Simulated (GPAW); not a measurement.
Runs of GPAW 26.7.0 on NaTb2Sc2FeO9. The typed cell holds 15 atoms: a = 5.426 Å, b = 5.433 Å, c = 7.038 Å, α = 89.91°, β = 89.97°, γ = 60.99°. The cell was built by a generator and needn't be a form met in nature.

```csv
task,level,potentials or basis,U,k mesh,band path,band points,gap on the mesh (eV),pressure (GPa),moment (μB),largest force (eV/Å)
band structure,LDA,"the program's PAW data sets (release 1.2.1) made for this functional, pw",-,4 × 4 × 3,"XGY,LGZ,NGM,RG",80,(a),-11.0,15.00,0.66
single point,PBE,"GPAW PAW data sets (gpaw-data 1.2.1), pw",-,6 × 6 × 4,-,-,0.06,0.5,15.00,0.91
band structure,PBE+U,"GPAW PAW data sets (gpaw-data 1.2.1), pw",Fe d U = 4 eV,4 × 4 × 3,"XGY,LGZ,NGM,RG",80,-,(b),16.40,2.31
band structure,PBE,"GPAW PAW data sets (gpaw-data 1.2.1), pw",-,4 × 4 × 3,"XGY,LGZ,NGM,RG",80,(c),0.5,15.00,0.91
```

Alike in all rows: spin collinear, ferromagnetic start; cell as given; cutoff (eV) 800; smearing fermi-dirac 0.05 eV.

Problem. Fill in the values left out.

Solution. (a) 0.04; (b) 3.8; (c) 0.07.

Caveats: one-centre terms of the f shell are cut off; the magnetic or orbital state may not be the lowest; spin-orbit coupling is left out, which moves the levels of the heavy elements; a cell with one magnetic atom can't hold antiferromagnetic order, which such compounds often take; without U or exact exchange the f levels are misplaced, which can close gaps and shift moments and volumes (some runs); forces of over 1 eV/Å show positions far from the minimum, so gaps and moduli don't describe the material at rest (some runs).

A k mesh can miss the band edges, and the runs leave out spin-orbit coupling on Tb.

Not every run made on this cell is shown here.

Wall-clock times with 15 atoms in the input: PBE+U band structure, 21 min; PBE single point, 24 min; LDA band structure, 37 min; PBE band structure, 49 min. They ran on 4 MPI ranks of various AMD EPYC and Intel Xeon processors. The times give a sense of scale, and aren't a controlled comparison. The hosts were shared with other jobs.
